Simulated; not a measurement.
# W3S8: the cost of one run

Method: DFT PBE, scalar-relativistic, plane waves, PAW.

## 1. The structure to begin with

It takes space group R-3 (No. 148, trigonal). Conventional cell: a = 7.992 Å, b = 7.992 Å, c = 9.979 Å, α = 90.00°, β = 90.00°, γ = 120.00°. Ir (site symmetry -1) is surrounded by 6 S at 2.34 to 2.40 Å. S (site symmetry 1) has 1 S at 2.12 Å and 2 Ir at 2.38 to 2.40 Å as nearest neighbours. S (site symmetry 3) is surrounded by 3 Ir at 2.34 Å and 1 S at 2.55 Å.

As a file:

```cif
data_structure
_symmetry_space_group_name_H-M 'R-3:H'
_symmetry_Int_Tables_number 148
_cell_length_a 7.9924
_cell_length_b 7.9924
_cell_length_c 9.9792
_cell_angle_alpha 90.000
_cell_angle_beta 90.000
_cell_angle_gamma 120.000
_cell_volume 552.05
loop_
_atom_site_label
_atom_site_type_symbol
_atom_site_symmetry_multiplicity
_atom_site_Wyckoff_symbol
_atom_site_fract_x
_atom_site_fract_y
_atom_site_fract_z
_atom_site_occupancy
Ir1 Ir 9 e 0.50000 0.50000 0.00000 1
S1 S 18 f 0.75755 0.02167 0.13198 1
S2 S 6 c 0.33333 0.66667 0.29441 1
```

The structure comes from the Materials Project (structure only).

## 2. One element swapped, cell strained: Ir → W, first probe

Against the listed cell: W takes all sites of Ir, and lengths are scaled by 1.030 as a first guess of the size; strain xx, yy, zz, yz, xz, xy = +4.5, +4.5, +4.5, +0.0, +0.0, +0.0 %.

Contents of input.yaml:

```yaml
crystal:
  lattice:
    - [4.3027586064, 2.4841988397, 3.5816103829]
    - [-4.3027586064, 2.4841988397, 3.5816103829]
    - [0.0, -4.9683976793, 3.5816103829]
  atoms:
    - { symbol: W, position: [0.5, 0.0, 0.5] }
    - { symbol: W, position: [0.0, 0.5, 0.5] }
    - { symbol: W, position: [0.5, 0.5, 0.0] }
    - { symbol: S, position: [0.88953441, 0.39610039, 0.11031845] }
    - { symbol: S, position: [0.39610039, 0.11031845, 0.88953441] }
    - { symbol: S, position: [0.11031845, 0.88953441, 0.39610039] }
    - { symbol: S, position: [0.11046559, 0.60389961, 0.88968155] }
    - { symbol: S, position: [0.60389961, 0.88968155, 0.11046559] }
    - { symbol: S, position: [0.88968155, 0.11046559, 0.60389961] }
    - { symbol: S, position: [0.62774739, 0.62774739, 0.62774739] }
    - { symbol: S, position: [0.37225261, 0.37225261, 0.37225261] }
basis:
  ecutwfc: 420
kpoints:
  mp_grid: { grid: [3, 3, 3] }
hamiltonian:
  xc: pbe
scf:
  occupations: { method: gaussian, width: 0.1 }
output:
  forces: true
  stress: true
  eigenvalues: true
```

Run with:

```
> dft run input.yaml --threads 2 --pin off --max-ram 3584MiB --backend cpu --events-out ev --progress --plain --runs-dir out
```

Q: Estimate wall time and peak memory on 2 threads of Intel Xeon 6975P-C (Granite Rapids), shared host.

About 1.4 s, with a peak of 0.57 GiB.
